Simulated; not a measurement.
# AcN (WC type): response to moved atoms and strain

Aim: move atoms of AcN (WC type) or strain its cell, and read the forces, the stress and the rise in energy. The cell was built by placing the elements on the sites of a structure type; the runs don't test whether it is the stable form.

Program: an electronic-structure code. Level of theory: DFT PBEsol, scalar-relativistic, plane waves, PAW. These are calculated values, not measurements.

1 further run of the same task is left out (it didn't finish).

### 1 The structure to begin with

It takes space group P-6m2 (No. 187, hexagonal). The conventional cell has a = 3.655 Å, b = 3.655 Å, c = 3.334 Å, α = 90.00°, β = 90.00°, γ = 120.00°. Ac (site symmetry -6m2) has 6 N at 2.69 Å as nearest neighbours. N (site symmetry -6m2) is surrounded by 6 Ac at 2.69 Å.

As a file:

```xyz
2
Lattice="3.6552 0.0000 0.0000 -1.8276 3.1655 0.0000 0.0000 0.0000 3.3338" Properties=species:S:1:pos:R:3 pbc="T T T"
Ac    0.0000    0.0000    0.0000
N     1.8276    1.0552    1.6669
```

An earlier run at PBEsol left this cell at 19.286 Å³/atom and 0.02 GPa (10×10×10 mesh).

The changes: atom 1 (Ac) moved 0.12 Å along x; strain e1 = -0.01, atoms carried along.

### 2 Atom 1 (Ac) moved 0.12 Å along x

input.yaml reads:

```yaml
crystal:
  lattice:
    - [3.6551561286, 1.0e-10, 0.0]
    - [-1.8275780644, 3.1654580621, 0.0]
    - [0.0, 0.0, 3.3337918348]
  atoms:
    - { symbol: Ac, position: [0.032830335, 0.0, 0.0] }
    - { symbol: "N", position: [0.6666666667, 0.3333333333, 0.5] }
basis:
  ecutwfc: 600
  ecutrho_ratio: 5
kpoints:
  mp_grid: { grid: [10, 10, 10] }
hamiltonian:
  xc: pbesol
scf:
  occupations: { method: gaussian, width: 0.05 }
output:
  forces: true
  stress: true
  eigenvalues: true
  write_density: true
  write_potential: true
  elf: true
  volumetric_format: npy
```

On the command line:

```bash
> dft run input.yaml --threads 4 --pin off --max-ram 4096MiB --backend cpu --events-out ev --progress --plain --runs-dir out
```

Standard output, cut to the lines that bear on the results:

```text
Warning: RAYON_NUM_THREADS=4 ignored (pool sized by the plan → 4); use --threads N
[...]
Pseudopotentials: kind: paw
Pseudopotential: Ac, paw, valence charge 21, recommended cutoff 590 eV (normal), Ac.paw
Pseudopotential: N, paw, valence charge 5, recommended cutoff 420 eV (normal), N.paw
Functional definition: PBEsol
[...]
Crystal: 2 atoms, lattice volume = 38.573 Å³
Basis set: ecut = 600 eV, 1315 PW (Γ), exchange–correlation on 72×72×60 points (8 copies of the dense FFT grid, shifted against one another)
Bands: 17, of which v1, the nominal top of the filled ones, is band 13 counted from 1 (12 counted from 0)
Symmetry: 2 space group operations
Space group: Pm (ITA 6), of the structure as read, at distance tolerance 3.4e-5 Å
k-points: 312 of 1000 (time reversal used)
[...]
SCF iter   1: F=—  HF=-16238.839493 eV  |F-HF|=—  |Δ(HF+E_count)|=         —  Δρ=3.71e-2  dr2=5.19e-1  ethr=3.10e-3  ⟨swp⟩=10.7  Hψ=39193  notcnv=0
[...]
SCF iter   7: F=-16238.725229 eV  HF=-16238.725229 eV  |F-HF|=9.08e-9  |Δ(HF+E_count)|=   1.37e-7  Δρ=7.18e-6  dr2=1.83e-8  ethr=3.85e-10  ⟨swp⟩=11.8  Hψ=45145  notcnv=0
[...]
SCF converged after 7 iterations
Free energy (F): -16238.725229 eV
[...]
E sigma→0 (E₀):  -16238.725166 eV
Entropy (-TS):   -0.000127 eV (-0.063 meV/atom)
Fermi energy:    15.803077 eV
[...]
--- Forces (eV/Å), atoms counted from 1 ---
  atom   1  Ac    -0.27791193    -0.00595884     0.00000000
  atom   2  N      0.27777556     0.00588311     0.00000000
[...]
--- Stress (GPa, compression-positive) ---
        0.136051      -0.230727       0.000000
       -0.230727       0.436945       0.000000
        0.000000       0.000000       0.698632
  P = ⅓ Tr σ = 0.4239 GPa (4.239 kbar)
--- Band table (eV; the first three rows and the last of 312) ---
  k-point 0: bands = ["-57.2398", "-57.2363", "-57.2296", "-57.2207", "-57.2080", "-18.5521", "2.4528", "2.5297", "2.8160", "3.2699", "13.9584", "14.1679", "15.4189", "15.7230", "17.0107", "20.3678", "21.0133"]
[...]
```

Wall time 12 s (4 threads of Arm Neoverse V2, shared host); peak memory 0.69 GiB.

Result: volume 19.286 Å³/atom, pressure 0.42 GPa, a metal on this mesh.

Forces on the atoms, as numbers:

| atom | x (eV/Å) | y (eV/Å) | z (eV/Å) |
| --- | --- | --- | --- |
| Ac1 | -0.278 | -0.006 | 0.000 |
| N2 | 0.278 | 0.006 | 0.000 |

Density in a lattice plane of the grid's cell (edges 3.66 and 3.33 Å, at 0.000 of the third edge), which holds Ac.

Ten even steps from ' ' (-0.86 e/Å³) to '@' (36.61 e/Å³):
```
------::::                                ..::--
--::::::..                                ....::
........                                    ....
                                                
                                                
                                                
                                                
                                                
                                                
                                                
                                                
                                                
                                                
                                                
........                                    ....
--::::::..                                ....::
------::::                                ..::--
##@@++::--  ..                        ..  ::::::
```
Columns run along the first of these edges and rows up along the second, over one cell in 24 and 18 even steps from the bottom left corner. Atoms in the plane (fractional): Ac at (0.03, 0.00).

ELF in the same plane.

Ten even steps from ' ' (0.00) to '@' (0.71):
```
      ..==##@@@@%%++::..    ..::==##@@@@%%**::  
......--**%%@@%%##==::..........--**%%@@@@##++::
++++**##%%@@%%##++--::..........::==##%%@@@@%%**
@@@@@@@@@@%%##++--::::::----::::::--++##%%@@@@@@
@@@@@@@@%%##++--::::--==++++==--::::--==**%%@@@@
%%%%####++==--::::--++**####**==--::::::==++##%%
======----::::::--++##%%%%%%##**==--::..::::--==
............::--++##%%@@@@@@%%##++==::..........
      ......::==++##%%@@@@@@%%##**==::....      
............::--++##%%@@@@@@%%##++==::..........
======----::::::--++##%%%%%%##**==--::..::::--==
%%%%####++==--::::--++**####**==--::::::==++##%%
@@@@@@@@%%##++--::::--==++++==--::::--==**%%@@@@
@@@@@@@@@@%%##++--::::::----::::::--++##%%@@@@@@
++++**##%%@@%%##++--::..........::==##%%@@@@%%**
......--**%%@@%%##==::..........--**%%@@@@##++::
      ..==##@@@@%%++::..    ..::==##@@@@%%**::  
        --##@@@@%%**--..    ..::==##@@@@%%++::  
```
Columns run along the first of these edges and rows up along the second, over one cell in 24 and 18 even steps from the bottom left corner. Atoms in the plane (fractional): Ac at (0.03, 0.00).

Both are smooth fields of the valence electrons: close to the nuclei they are not physical.

The highest ELF values outside the cores: 0.83 in the shell around N, 0.7 Å from N.

ELF in the plane through atom 1 (Ac) and two of its nearest N neighbours, 7.2 Å on a side, that atom in the middle and its first bond to the right.

Ten even steps from ' ' (0.00) to '@' (0.82):
```
    --**##**++==::....==**######++--....      ..==
..--##%%##**####++::--##@@@@@@@@%%**--..        ::
..++%%++    ..**##--==@@@@++==%%@@%%==..          
::**%%++    ..**##--==@@@@==--%%@@##--..          
..**%%%%**==**%%##::--%%@@@@@@@@@@++::            
  ::**%%%%%%%%**--....--==******++::............  
    ..::----::..  ..--====--::......::--++++++==::
                ..**%%%%######==..::**%%@@@@@@%%**
      ......  ..==%%##--..--####----%%@@%%%%@@@@%%
....  ......  ..**%%++      ++##==--@@@@--..##@@%%
==::....      ..**%%##--..--####----%%@@%%##@@@@##
%%++::..      ..--##%%%%##%%%%++..::++##%%@@@@##==
@@##--..        ..::==++++++--..  ..::::::----::..
@@**::..            ......      --**####**++--....
%%++..                ....    --##%%**==**##**::::
==::..........      ......  ..++%%**..    ++##==--
....::--======--::........  ..**%%**..    ++##==--
..::**%%@@@@%%##==::..      ..==%%%%##**##%%##--::
::==%%@@@@@@@@@@##--..        ..==########**::  ..
```
Atoms in the plane (Å from the middle): Ac (2.1, -2.6), N (2.6, 0.0), Ac (0.0, 0.0), N (0.5, 2.6), Ac (-2.1, 2.6).

### 3 Strain e1 = -0.01, atoms carried along

input.yaml reads:

```yaml
crystal:
  lattice:
    - [3.6186045673, 1.0e-10, 0.0]
    - [-1.8093022837, 3.1654580621, 0.0]
    - [0.0, 0.0, 3.3337918348]
  atoms:
    - { symbol: Ac, position: [0.0, 0.0, 0.0] }
    - { symbol: "N", position: [0.6666666667, 0.3333333333, 0.5] }
basis:
  ecutwfc: 600
  ecutrho_ratio: 5
kpoints:
  mp_grid: { grid: [10, 10, 10] }
hamiltonian:
  xc: pbesol
scf:
  occupations: { method: gaussian, width: 0.05 }
output:
  forces: true
  stress: true
  eigenvalues: true
```

On the command line:

```bash
> dft run input.yaml --threads 4 --pin off --max-ram 4096MiB --backend cpu --events-out ev --progress --plain --runs-dir out
```

Standard output, cut to the lines that bear on the results:

```text
Warning: RAYON_NUM_THREADS=4 ignored (pool sized by the plan → 4); use --threads N
[...]
[... 4 set-up lines as earlier in the session ...]
[...]
Crystal: 2 atoms, lattice volume = 38.187 Å³
Basis set: ecut = 600 eV, 1291 PW (Γ), exchange–correlation on 72×72×60 points (8 copies of the dense FFT grid, shifted against one another)
Bands: 17, of which v1, the nominal top of the filled ones, is band 13 counted from 1 (12 counted from 0)
Symmetry: 4 space group operations
Space group: Amm2 (ITA 38), of the structure as read, at distance tolerance 3.4e-5 Å
k-points: 186 of 1000 (time reversal used)
[...]
SCF iter   1: F=—  HF=-16238.843481 eV  |F-HF|=—  |Δ(HF+E_count)|=         —  Δρ=3.66e-2  dr2=4.99e-1  ethr=3.10e-3  ⟨swp⟩=10.8  Hψ=23317  notcnv=0
[...]
SCF iter   6: F=-16238.738617 eV  HF=-16238.738617 eV  |F-HF|=1.91e-8  |Δ(HF+E_count)|=   1.89e-6  Δρ=2.77e-5  dr2=8.80e-8  ethr=3.85e-10  ⟨swp⟩=7.1  Hψ=20696  notcnv=0
[...]
SCF converged after 6 iterations
Free energy (F): -16238.738617 eV
[...]
E sigma→0 (E₀):  -16238.738552 eV
Entropy (-TS):   -0.000129 eV (-0.065 meV/atom)
Fermi energy:    15.996594 eV
[...]
--- Forces (eV/Å), atoms counted from 1 ---
  atom   1  Ac    -0.00000000     0.00421465     0.00000000
  atom   2  N      0.00000000    -0.00412574     0.00000000
[...]
--- Stress (GPa, compression-positive) ---
        1.968859       0.000000       0.000000
        0.000000       0.947099       0.000000
        0.000000       0.000000       0.206434
  P = ⅓ Tr σ = 1.0408 GPa (10.408 kbar)
--- Band table (eV; the first three rows and the last of 186) ---
  k-point 0: bands = ["-57.0359", "-57.0351", "-57.0302", "-57.0126", "-57.0111", "-18.3652", "2.7334", "2.7611", "2.9987", "3.3764", "14.2133", "14.2894", "15.5402", "15.9164", "17.2455", "20.8621", "20.9476"]
[...]
```

It took 4.9 s on 4 threads of Arm Neoverse V2, shared host; peak memory 0.57 GiB.

Result: volume 19.094 Å³/atom, pressure 1.04 GPa, metallic.

### 4 Results

| change | change of free energy (meV/atom) | largest force (eV/Å) | largest change of stress (GPa) |
| --- | --- | --- | --- |
| atom 1 (Ac) moved 0.12 Å along x | 7.88 | 0.278 | 0.68 |
| strain e1 = -0.01, atoms carried along | 1.18 | 0.004 | 1.95 |

Moving atom 1 by 0.12 Å meets a restoring force of 0.278 eV/Å along the move, a force constant of about 2.3 eV/Å². The strain e1 = -0.01 changes that stress component by +1.95 GPa (compression positive), a ratio of 195 GPa; that is a secant over a finite strain with the atoms carried along, not the elastic constant. No change lowers the energy by more than 0.5 meV/atom; other distortions weren't tried. Spin–orbit coupling is left out, though the cell holds Ac; in elements this heavy it can shift levels and gaps by tenths of an eV.
